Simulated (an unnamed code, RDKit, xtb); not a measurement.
# Isomers of C3H9FSeSi, a sample narrowed down, part 2 of 2

Which of a sample of isomers of C3H9FSeSi is the most stable in the gas at 298.15 K, and what are its properties? The sample is small against all isomers, and the most stable one of this formula need not be in it.

xtb, the unnamed code and PySCF; isolated molecules. Earlier steps stand in the parts before.

### Step 10. c320c at MP2/def2-TZVPP

File input.yaml:

```yaml
crystal:
  periodic: [false, false, false]
  atoms:
    - symbol: C
      position_ang: [-0.818083, 1.040234, 3.284735]
    - symbol: C
      position_ang: [-1.225949, -0.059052, 2.292366]
    - symbol: C
      position_ang: [0.147824, -1.210452, -2.218998]
    - symbol: F
      position_ang: [-0.491087, 1.553009, 0.058470]
    - symbol: Se
      position_ang: [-1.178554, -1.494945, -0.775613]
    - symbol: Si
      position_ang: [-0.314213, 0.038794, 0.660622]
    - symbol: H
      position_ang: [-1.388964, 0.966888, 4.223945]
    - symbol: H
      position_ang: [-0.993588, 2.041648, 2.861610]
    - symbol: H
      position_ang: [0.251814, 0.974443, 3.542132]
    - symbol: H
      position_ang: [-1.049876, -1.062407, 2.718875]
    - symbol: H
      position_ang: [-2.307379, -0.004627, 2.075740]
    - symbol: H
      position_ang: [1.157384, -0.148684, 0.787090]
    - symbol: H
      position_ang: [-0.118792, -1.900371, -3.029659]
    - symbol: H
      position_ang: [1.158642, -1.438684, -1.857182]
    - symbol: H
      position_ang: [0.091908, -0.176121, -2.580008]
basis:
  gaussian:
    orbitals: def2-TZVPP
correlation:
  method: mp2
  frozen_orbitals: {F: 1, Se: 9, H: 0, C: 1, Si: 5}
```

On the command line:

```bash
$ dft run input.yaml --threads 4 --pin off --max-ram 7830MiB --events-out events.jsonl --progress --plain --runs-dir runs
```

What it wrote:

```text
Warning: RAYON_NUM_THREADS=4 ignored (pool sized by the plan → 4); use --threads N
Functional definition: HF
  name "HF"
  exchange = exact_x
  correlation = 0
2023 factors; integrals over basis functions are off by at most 1.1e-3 eV
mean field evaluation 1: about -79106.1989 eV, gradient 4.1e1 eV
mean field evaluation 2: about -79106.5031 eV, gradient 4.2e1 eV
mean field evaluation 4: about -79110.6502 eV, gradient 4.6e0 eV
mean field evaluation 8: about -79110.7267 eV, gradient 2.9e-1 eV
mean field evaluation 16: about -79110.7271 eV, gradient 1.9e-6 eV
mean field -79110.72714166 eV, -2907.2655992793 hartree, gradient 1.9e-6 eV, S^2 0.000000; 0 other end points of the search recorded, 0 dependent functions left out
18 core orbitals not correlated: weight in the atoms' cores, before any rotation towards them, 1.000 or more for the frozen orbitals, at most 0.000 for the correlated occupied ones
reference -79110.72714166 eV, -2907.2655992793 hartree; 24, 24 occupied and 298, 298 virtual orbitals, 2023 factors
second order -32.00611516 eV of doubles, -0.00000000 eV of singles
Total energy: -79142.73325682 eV, -2908.4418023167 hartree
```

It took 8.4 s on 4 threads of Arm Neoverse V2, shared host; peak memory 1.2 GiB.

### Step 11. c057d at CCSD(T)/def2-SVP

File input.yaml:

```yaml
crystal:
  periodic: [false, false, false]
  atoms:
    - {symbol: C, position_ang: [2.253645, -0.058988, -1.014775]}
    - {symbol: C, position_ang: [0.947741, 0.338000, -1.699095]}
    - {symbol: C, position_ang: [-0.243281, 0.406304, -0.737486]}
    - {symbol: F, position_ang: [0.357866, -1.894631, 0.907421]}
    - {symbol: Se, position_ang: [1.160060, 2.033419, -2.735432]}
    - {symbol: Si, position_ang: [-0.814497, -1.236390, -0.026353]}
    - {symbol: H, position_ang: [3.079104, -0.122330, -1.737203]}
    - {symbol: H, position_ang: [2.530141, 0.682172, -0.247183]}
    - {symbol: H, position_ang: [2.149618, -1.031475, -0.507183]}
    - {symbol: H, position_ang: [0.724359, -0.377606, -2.508206]}
    - {symbol: H, position_ang: [1.458972, 2.851409, -1.541977]}
    - {symbol: H, position_ang: [-0.020868, 1.095761, 0.096781]}
    - {symbol: H, position_ang: [-1.124783, 0.829133, -1.251292]}
    - {symbol: H, position_ang: [-1.108325, -2.209655, -1.114480]}
    - {symbol: H, position_ang: [-2.010716, -1.032485, 0.834730]}
basis:
  gaussian:
    orbitals: def2-SVP
correlation:
  method: ccsd_t
  frozen_orbitals: {F: 1, Se: 9, H: 0, C: 1, Si: 5}
```

On the command line:

```bash
$ dft run input.yaml --threads 4 --pin off --max-ram 7830MiB --events-out events.jsonl --progress --plain --runs-dir runs
```

What it wrote, shortened:

```text
Warning: RAYON_NUM_THREADS=4 ignored (pool sized by the plan → 4); use --threads N
[... 2 set-up lines as earlier in the session ...]
[...]
1507 factors; integrals over basis functions are off by at most 1.4e-3 eV
[...]
mean field -79091.59406547 eV, -2906.5624716980 hartree, gradient 7.6e-7 eV, S^2 0.000000; 0 other end points of the search recorded, 0 dependent functions left out
18 core orbitals not correlated: weight in the atoms' cores, before any rotation towards them, 1.000 or more for the frozen orbitals, at most 0.000 for the correlated occupied ones
reference -79091.59406547 eV, -2906.5624716980 hartree; 24, 24 occupied and 109, 109 virtual orbitals, 1507 factors
second order -26.02846206 eV of doubles, -0.00000000 eV of singles
cycle   1  -26.84408768 eV  change   -8.2e-1 eV  update   1.1e-1
[...]
cycle   8  -27.66062505 eV  change    1.2e-5 eV  update   4.1e-5
perturbative correction -0.74538993 eV, -0.0273925748 hartree
Total energy: -79120.00008045 eV, -2907.6063734944 hartree
```

It took 31 s on 4 threads of Arm Neoverse V2, shared host; peak memory 1.4 GiB.

### Step 12. Putting it together

Energies in kcal/mol from c320c; G adds the thermal terms to the CCSD(T)/def2-SVP + MP2/def2-TZVPP - MP2/def2-SVP energy. The columns left of the relaxed level are at the tight-binding geometries.

```
label                 SMILES     spin  GFN2-xTB  HF/STO-3G  r2SCAN-D4/def2-SVP  B3LYP-D3(BJ)/def2-SVP  HF/def2-SVP  MP2/def2-SVP  CCSD(T)/def2-SVP + MP2/def2-TZVPP - MP2/def2-SVP     G  share at equilibrium     T1
c320c       CC[Si@H](F)[Se]C  singlet       0.0        0.0                 0.0                    0.0          0.0           0.0                                               0.0   0.0               100.0 %  0.009
c249a    CC(C)([SeH])[SiH2]F  singlet      14.0       33.8                24.6                   23.4         26.2          20.7                                              23.5  20.8               < 0.1 %  0.009
c057d  C[C@H]([SeH])C[SiH2]F  singlet      12.4       31.3                23.9                   22.2         23.8          20.6                                              23.4  20.9               < 0.1 %  0.009
```

Lowest found: c320c, `CC[Si@H](F)[Se]C`, a singlet. Bond lengths: C1–C2 1.536 Å, C3–Se5 1.981 Å, C2–Si6 1.872 Å, F4–Si6 1.639 Å, Se5–Si6 2.272 Å, C1–H7 1.102 Å, C1–H8 1.101 Å, C1–H9 1.102 Å, C2–H10 1.104 Å, C2–H11 1.104 Å, Si6–H12 1.489 Å, C3–H13 1.097 Å, C3–H14 1.098 Å, C3–H15 1.097 Å. Some angles: C1–C2–Si6 113.4°, C3–Se5–Si6 96.3°, C2–Si6–F4 108.4°, C2–Si6–Se5 109.3°, F4–Si6–Se5 110.5°, C1–C2–H10 111.0°, C1–C2–H11 110.6°, Si6–C2–H10 107.8°, Si6–C2–H11 107.7°, C2–C1–H7 111.4°.

```xyz
15

C    -0.8181    1.0402    3.2847
C    -1.2259   -0.0591    2.2924
C     0.1478   -1.2105   -2.2190
F    -0.4911    1.5530    0.0585
Se   -1.1786   -1.4949   -0.7756
Si   -0.3142    0.0388    0.6606
H    -1.3890    0.9669    4.2239
H    -0.9936    2.0416    2.8616
H     0.2518    0.9744    3.5421
H    -1.0499   -1.0624    2.7189
H    -2.3074   -0.0046    2.0757
H     1.1574   -0.1487    0.7871
H    -0.1188   -1.9004   -3.0297
H     1.1586   -1.4387   -1.8572
H     0.0919   -0.1761   -2.5800
```

### Step 13. Outcome

The summary covers parts 1 to 2.

```
                                 quantity                                                                    value
                   lowest structure found                                                CC[Si@H](F)[Se]C, singlet
                            next finalist                  CC(C)([SeH])[SiH2]F, singlet, 20.8 kcal/mol higher in G
share at equilibrium, among the finalists                                                                  100.0 %
                                   funnel  27 starts, 27 minima at GFN2-xTB, 9 screening runs, 3 relaxed, 3 ranked
```

The lowest structure found is `CC[Si@H](F)[Se]C`. Among the finalists first place is clear (20.8 kcal/mol); structures outside the list aren't covered. GFN2-xTB, HF/STO-3G, r2SCAN-D4/def2-SVP, B3LYP-D3(BJ)/def2-SVP, HF/def2-SVP and MP2/def2-SVP already put its bonding pattern lowest among the structures in one piece. 6 minima inside the window were never screened. The search is not exhaustive (a finite list of starts, one conformer a finalist), so a lower isomer can't be ruled out. Only 8 drawn patterns were tried, so whole families of isomers are missing, and the result ranks this sample alone.
